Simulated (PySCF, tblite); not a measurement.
# C₅H₁₃GeNSi: geometry, infrared bands and NMR shifts

Aim: predict the infrared bands and NMR shifts of C₅H₁₃GeNSi (`[CH2]1[SiH2][C@@H]([C@H]2CN2)[CH2][GeH2]1`).

Computed with tblite 0.8.0 and PySCF 2.14.0, with density-fitted response routines of our own, on a single molecule in the gas phase. Atoms are numbered from 0 throughout.

**1. The molecule as given**

21 atoms, charge 0, multiplicity 1; geometry from: force field or distance geometry start.

Bonds of the start (Å): C0–Si1 1.85, Si1–C2 1.85, C2–C3 1.48, C3–C4 1.50, C4–N5 1.48, C2–C6 1.50, C6–Ge7 1.91, Ge7–C0 1.93, N5–C3 1.42, C0–H8 1.11, C0–H9 1.13, Si1–H10 1.50, Si1–H11 1.44, C2–H12 1.14, C3–H13 1.12, C4–H14 1.09, C4–H15 1.12, N5–H16 1.06, C6–H17 1.10, C6–H18 1.14, Ge7–H19 1.56, Ge7–H20 1.56.

**2. Relaxing the molecule with GFN2-xTB**

The job: settings as JSON, then the geometry in Å.

```
{"job": {"kind": "relax", "xc": "GFN2-xTB", "basis": "xTB"}, "charge": 0, "multiplicity": 1}
C     -2.140100    -1.025300    -0.947000
Si    -0.347300    -1.276500    -0.563300
C      0.165400     0.066000     0.597100
C      1.586800     0.487500     0.536600
C      2.725300    -0.439300     0.838200
N      2.472700     0.110200    -0.512200
C     -0.684000     1.281500     0.343400
Ge    -2.419300     0.763600    -0.266300
H     -2.292400    -1.117500    -2.039900
H     -2.804100    -1.734400    -0.366600
H     -0.279100    -2.557100     0.211300
H      0.439700    -1.403800    -1.762600
H     -0.058700    -0.279400     1.656900
H      1.749000     1.525600     0.934300
H      2.620600    -1.527000     0.825800
H      3.569200     0.037700     1.392700
H      3.132700     0.873300    -0.844000
H     -0.223400     1.984200    -0.368700
H     -0.815600     1.814500     1.338600
H     -2.912900     1.708300    -1.402100
H     -3.493300     0.724800     0.861600
```

Command:

```console
$ OMP_NUM_THREADS=1 python probes_run.py task.json out
```

This one command runs all jobs of the session in turn.

The program printed:

```text
step      E/eV     max force
  0    -648.41338    2.479
  1    -648.76671    1.042
  2    -648.87603    0.701
  3    -648.92499    0.554
  4    -648.96524    0.396
  5    -648.98521    0.315
  6    -649.00240    0.250
  7    -649.01309    0.251
  8    -649.02211    0.229
  9    -649.02998    0.230
 10    -649.03724    0.205
 11    -649.04358    0.225
 12    -649.04916    0.206
 13    -649.05347    0.124
 14    -649.05659    0.104
 15    -649.05930    0.136
 16    -649.06235    0.192
 17    -649.06617    0.198
 18    -649.07044    0.163
 19    -649.07447    0.155
 20    -649.07807    0.141
 21    -649.08171    0.163
 22    -649.08540    0.144
 23    -649.08851    0.125
 24    -649.09110    0.119
 25    -649.09366    0.130
 26    -649.09615    0.134
 27    -649.09800    0.080
 28    -649.09911    0.071
 29    -649.10000    0.072
 30    -649.10120    0.094
 31    -649.10285    0.099
 32    -649.10465    0.094
 33    -649.10616    0.088
 34    -649.10731    0.076
 35    -649.10828    0.066
 36    -649.10920    0.063
 37    -649.11010    0.074
 38    -649.11112    0.069
 39    -649.11249    0.103
 40    -649.11421    0.107
 41    -649.11586    0.099
 42    -649.11701    0.071
 43    -649.11783    0.082
 44    -649.11866    0.082
 45    -649.11966    0.073
 46    -649.12070    0.087
 47    -649.12168    0.102
 48    -649.12271    0.102
 49    -649.12400    0.092
 50    -649.12542    0.086
 51    -649.12654    0.064
 52    -649.12716    0.054
 53    -649.12752    0.043
 54    -649.12784    0.039
 55    -649.12821    0.043
 56    -649.12863    0.062
 57    -649.12903    0.065
 58    -649.12939    0.041
 59    -649.12967    0.031
 60    -649.12990    0.036
 61    -649.13010    0.052
 62    -649.13029    0.045
 63    -649.13047    0.034
 64    -649.13063    0.026
 65    -649.13076    0.026
 66    -649.13089    0.029
 67    -649.13103    0.029
 68    -649.13117    0.027
 69    -649.13129    0.019
 70    -649.13138    0.025
 71    -649.13146    0.028
 72    -649.13156    0.030
 73    -649.13166    0.028
 74    -649.13174    0.016
 75    -649.13177    0.014
 76    -649.13179    0.011
 77    -649.13180    0.012
 78    -649.13182    0.012
 79    -649.13184    0.010
 80    -649.13186    0.010
```

Step by step: (not every step is listed)

```
step  energy from step 0 (eV)  largest force (eV/Å)
   0                   0.0000                2.4789
   1                  -0.3533                1.0419
   2                  -0.4627                0.7008
   3                  -0.5116                0.5541
   4                  -0.5519                0.3959
   5                  -0.5718                0.3149
   6                  -0.5890                0.2496
   7                  -0.5997                0.2512
   8                  -0.6087                0.2290
  14                  -0.6432                0.1040
  20                  -0.6647                0.1406
  26                  -0.6828                0.1345
  32                  -0.6913                0.0943
  38                  -0.6977                0.0693
  44                  -0.7053                0.0819
  50                  -0.7120                0.0859
  56                  -0.7153                0.0620
  62                  -0.7169                0.0445
  68                  -0.7178                0.0270
  74                  -0.7184                0.0163
  75                  -0.7184                0.0141
  76                  -0.7184                0.0110
  77                  -0.7184                0.0124
  78                  -0.7184                0.0124
  79                  -0.7185                0.0105
  80                  -0.7185                0.0097
```

Distances of close pairs at the start and the end, largest changes first:

```
   bond  before (Å)  after (Å)  change (Å)
 Si1–C2       1.847      1.914      +0.067
 C6–Ge7       1.911      1.977      +0.066
 C0–Si1       1.851      1.911      +0.060
Ge7–H19       1.558      1.510      -0.047
 N5–H16       1.062      1.015      -0.047
Ge7–H20       1.558      1.512      -0.046
  C0–H9       1.132      1.087      -0.045
 C6–H18       1.137      1.092      -0.045
```

The end geometry stands in the next job.

**3. Harmonic vibrations with GFN2-xTB**

The job: settings as JSON, then the geometry in Å.

```
{"job": {"kind": "ir", "xc": "GFN2-xTB", "basis": "xTB"}, "charge": 0, "multiplicity": 1}
C     -2.096129    -1.071649    -0.873817
Si    -0.215071    -1.268682    -0.603392
C      0.139964     0.159421     0.620629
C      1.600903     0.507496     0.721820
C      2.646318    -0.534356     0.800564
N      2.414117     0.190756    -0.428672
C     -0.675104     1.381007     0.185250
Ge    -2.504119     0.751485    -0.224766
H     -2.351950    -1.188956    -1.922969
H     -2.662236    -1.819892    -0.325913
H      0.065805    -2.567696     0.026026
H      0.487964    -1.104695    -1.872776
H     -0.204596    -0.143528     1.618223
H      1.805352     1.441564     1.248947
H      2.357124    -1.574388     0.769813
H      3.544935    -0.336152     1.374979
H      3.130154     0.875647    -0.649859
H     -0.231557     1.797469    -0.722272
H     -0.643088     2.165350     0.944072
H     -3.227741     1.624654    -1.222126
H     -3.389965     0.732088     0.999875
```

The program printed:

```text
mode    cm-1     km/mol
  1     -21.9      0.55
  2      51.2      1.05
  3     102.8      2.87
  4     157.2      7.53
  5     207.8      5.77
  6     254.5      0.91
  7     276.3      2.11
  8     384.1     26.15
  9     412.1      0.88
 10     455.5     31.76
 11     494.8      9.53
 12     545.3     15.24
 13     569.9     24.15
 14     591.2      3.98
 15     612.9     61.28
 16     656.2     38.60
 17     669.2     28.51
 18     697.7    134.31
 19     712.8    224.06
 20     749.4    168.51
 21     762.9    402.18
 22     810.7     42.40
 23     849.7    200.51
 24     861.2     17.45
 25     931.6     28.25
 26     946.7      6.98
 27     972.1      2.64
 28     983.7     21.26
 29    1039.2     10.14
 30    1056.1     22.14
 31    1073.1     64.78
 32    1074.3      1.76
 33    1086.6      6.32
 34    1110.9      8.89
 35    1149.9      8.62
 36    1192.5      7.90
 37    1218.4     15.32
 38    1250.0     22.00
 39    1292.7      3.80
 40    1299.0      3.67
 41    1404.5     11.96
 42    1446.7      2.30
 43    1475.0      0.58
 44    1480.4     13.67
 45    1892.8    373.22
 46    1963.2    548.25
 47    2198.0    368.21
 48    2292.6    274.85
 49    2885.4     55.90
 50    2933.7     58.67
 51    2941.2     79.00
 52    2960.0     39.71
 53    3001.4     36.72
 54    3010.1     17.17
 55    3021.4     71.02
 56    3085.6     30.99
 57    3360.3     16.04
```

The strongest bands and the atoms that carry them (share of the mass-weighted mode):

```
cm⁻¹  km/mol                                  atoms
 713   224.1            H11 26 %, C0 24 %, H10 22 %
 749   168.5            H10 39 %, H11 37 %, C0 11 %
 763   402.2  Si1 28 %, C0 26 %, H10 13 %, H11 11 %
 850   200.5                     H20 48 %, H19 47 %
1893   373.2                     H20 52 %, H19 47 %
1963   548.2                     H19 52 %, H20 46 %
2198   368.2                               H10 97 %
2293   274.9                               H11 97 %
```

**4. Shielding tensors: PBE0/pcSseg-1**

The job, as its differences from that of step 3:

```diff
@@ -1,2 +1,2 @@
-{"job": {"kind": "ir", "xc": "GFN2-xTB", "basis": "xTB"}, "charge": 0, "multiplicity": 1}
+{"job": {"kind": "nmr", "xc": "PBE0", "basis": "pcSseg-1"}, "charge": 0, "multiplicity": 1}
 C     -2.096129    -1.071649    -0.873817
```

Level: GIAO PBE0/pcSseg-1 NMR shielding, non-relativistic, gas phase.

The program printed:

```text
coarse grid: 76984 points
cycle   1  E = -2618.5183715047  dE =  2.913e-01  |g| = 9.599e-01  |ddm| = 4.233e+00
cycle   2  E = -2618.4668256115  dE =  5.155e-02  |g| = 1.028e+00  |ddm| = 1.241e+00
cycle   3  E = -2618.6126571132  dE = -1.458e-01  |g| = 1.182e-01  |ddm| = 8.115e-01
cycle   4  E = -2618.6155936902  dE = -2.937e-03  |g| = 4.520e-02  |ddm| = 1.464e-01
cycle   5  E = -2618.6160132150  dE = -4.195e-04  |g| = 7.165e-03  |ddm| = 4.578e-02
cycle   6  E = -2618.6160234745  dE = -1.026e-05  |g| = 1.856e-03  |ddm| = 8.632e-03
cycle   7  E = -2618.6160242751  dE = -8.006e-07  |g| = 6.983e-04  |ddm| = 2.498e-03
final grid: 161832 points
cycle   8  E = -2618.6160532123  dE = -1.790e-08  |g| = 9.530e-04  |ddm| = 3.313e-03
cycle   9  E = -2618.6160529559  dE =  2.564e-07  |g| = 1.373e-03  |ddm| = 2.257e-03
cycle  10  E = -2618.6160534491  dE = -4.932e-07  |g| = 4.377e-05  |ddm| = 1.329e-03
cycle  11  E = -2618.6160534495  dE = -3.956e-10  |g| = 1.370e-05  |ddm| = 5.868e-05
converged SCF energy = -2618.6160534495

GIAO shielding tensors (ppm)
atom      isotropic    diamagn.    paramagn.     s11        s22        s33       span
  0 C      203.892     255.453     -51.560    196.556    204.905    210.215     13.658
  1 Si     380.978     880.131    -499.153    315.212    396.861    430.862    115.650
  2 C      150.966     250.188     -99.222    125.036    149.284    178.577     53.541
  3 C      153.193     243.791     -90.598    116.025    135.689    207.865     91.840
  4 C      162.860     254.160     -91.300    132.285    155.485    200.811     68.526
  5 N      236.512     317.160     -80.648    158.034    245.367    306.135    148.100
  6 C      168.868     250.230     -81.361    146.332    172.057    188.215     41.883
  7 Ge    1442.799    2754.455   -1311.656   1278.891   1454.138   1595.368    316.476
  8 H       31.784      29.758       2.026     25.792     27.795     41.765     15.972
  9 H       31.831      29.943       1.887     25.540     27.948     42.004     16.464
 10 H       27.360      29.957      -2.597     22.288     26.822     32.970     10.681
 11 H       27.058      29.446      -2.388     21.548     28.029     31.597     10.049
 12 H       30.040      32.955      -2.915     24.909     30.750     34.460      9.552
 13 H       29.529      31.003      -1.473     22.201     27.844     38.542     16.341
 14 H       30.530      31.291      -0.761     23.231     30.295     38.064     14.832
 15 H       29.890      29.547       0.342     24.061     25.939     39.669     15.607
 16 H       31.588      31.179       0.409     23.310     25.393     46.060     22.750
 17 H       30.590      32.078      -1.488     25.136     30.347     36.285     11.149
 18 H       30.303      31.262      -0.958     24.494     28.625     37.790     13.296
 19 H       27.262      28.732      -1.470     20.566     21.463     39.759     19.193
 20 H       27.566      29.265      -1.700     21.060     21.871     39.766     18.706
```

Run time: 95 s. Hardware: 1 thread of Arm Neoverse N1, shared host; peak memory 1.1 GiB.

The references, computed at this level on geometries of the same kind, shield at (ppm): ¹H TMS 31.72, ¹³C TMS 186.9, ²⁹Si TMS 349.2, ¹⁵N NH3 267.7, ⁷³Ge GeMe4 1331. Their shielding less the atom's gives the shift. The references are single molecules in the gas phase, so shifts against H2O, NH3, PH3, H3PO4 or CFCl3 are not on the usual liquid scales and can be off by tens of ppm.

```
atoms                                                  environment  σ (ppm)  δ (ppm)
   C2                                          sp3 CH bonded to Si    151.0     36.0
   C3                                        aziridine ring carbon    153.2     33.7
   C4                                        aziridine ring carbon    162.9     24.1
   C6                                         sp3 CH2 bonded to Ge    168.9     18.1
   C0                                  sp3 CH2 bonded to Ge and Si    203.9    -17.0
  H11    hydrogen on a silicon bonded to 2 C, in a 5-membered ring    27.06     4.66
  H19  hydrogen on a germanium bonded to 2 C, in a 5-membered ring    27.26     4.45
  H10    hydrogen on a silicon bonded to 2 C, in a 5-membered ring    27.36     4.36
  H20  hydrogen on a germanium bonded to 2 C, in a 5-membered ring    27.57     4.15
  H13                         hydrogen on an aziridine ring carbon    29.53     2.19
  H15                         hydrogen on an aziridine ring carbon    29.89     1.83
  H12                           hydrogen on an sp3 CH bonded to Si    30.04     1.68
  H18                          hydrogen on an sp3 CH2 bonded to Ge    30.30     1.41
  H14                         hydrogen on an aziridine ring carbon    30.53     1.19
  H17                          hydrogen on an sp3 CH2 bonded to Ge    30.59     1.13
  H16                                hydrogen on an amine nitrogen    31.59     0.13
   H8                   hydrogen on an sp3 CH2 bonded to Ge and Si    31.78    -0.07
   H9                   hydrogen on an sp3 CH2 bonded to Ge and Si    31.83    -0.11
  Si1             silicon bonded to 2 C, 2 H, in a 5-membered ring    381.0    -31.8
   N5                                               amine nitrogen    236.5     31.2
  Ge7           germanium bonded to 2 C, 2 H, in a 5-membered ring     1443     -112
```

Charges from the same density, by scheme (e):

```
atoms  Mulliken    IAO  Hirshfeld  ESP fit
   C0     -0.79  -0.79      -0.25    -0.55
  Si1      0.71   0.74       0.32     0.52
   C2     -0.48  -0.38      -0.12     0.14
   C3     -0.10  -0.03       0.00    -0.26
   C4     -0.06  -0.20      -0.05    -0.15
   N5     -0.39  -0.44      -0.18    -0.54
   C6     -0.46  -0.50      -0.15    -0.40
  Ge7      0.42   0.62       0.34     0.39
```

Mayer bond orders: C0–Si1 0.87, Si1–C2 0.85, C2–C3 0.97, C3–C4 0.99, C4–N5 0.95, C2–C6 0.99, C6–Ge7 0.94, Ge7–C0 0.97, N5–C3 0.96.

Ring of atoms C0, Si1, C2, C6, Ge7: NICS(0) -4.6, NICS(1) -3.5, NICS(1)zz 0.5 ppm (means of both faces).

Ring of atoms C3, C4, N5: NICS(0) -45.7, NICS(1) -7.4, NICS(1)zz -24.8 ppm (means of both faces).

In rings of three or four atoms NICS is ruled by the nearby σ bonds, so it says little on aromaticity.

**5. What came out**

| quantity | value |
| --- | --- |
| strongest single infrared mode (GFN2-xTB) | 1963 cm⁻¹, 548 km/mol |
| zero-point energy (GFN2-xTB) | 101.4 kcal/mol |
| ¹³C shifts against TMS (PBE0/pcSseg-1) | 36.0, 33.7, 24.1, 18.1, -17.0 ppm |
| ¹H shifts against TMS (PBE0/pcSseg-1) | 4.66, 4.45, 4.36, 4.15, 2.19, 1.83, 1.68, 1.41, 1.19, 1.13, 0.13, -0.07, -0.11 ppm |
| ²⁹Si shifts against TMS (PBE0/pcSseg-1) | -31.8 ppm |
| ¹⁵N shifts against NH3 (PBE0/pcSseg-1) | 31.2 ppm |
| ⁷³Ge shifts against GeMe4 (PBE0/pcSseg-1) | -112 ppm |

In words: Relaxing lowered the energy by 0.718 eV in 80 steps; the close pair that moved most is Si1–C2, from 1.847 to 1.914 Å. The lowest mode is imaginary (22i cm⁻¹), so the xTB geometry is not a minimum. The strongest single mode, at 1963 cm⁻¹, moves mainly H19 and H20. Unscaled tight-binding wavenumbers are off by several per cent, some by more. Its intensities can rank the bands wrongly. At PBE0/pcSseg-1: The widest tensor belongs to Ge7: span 316 ppm, with a paramagnetic part of -1312 ppm. Spin-orbit coupling is left out, which matters for shieldings and couplings at and beside the heavy atoms.
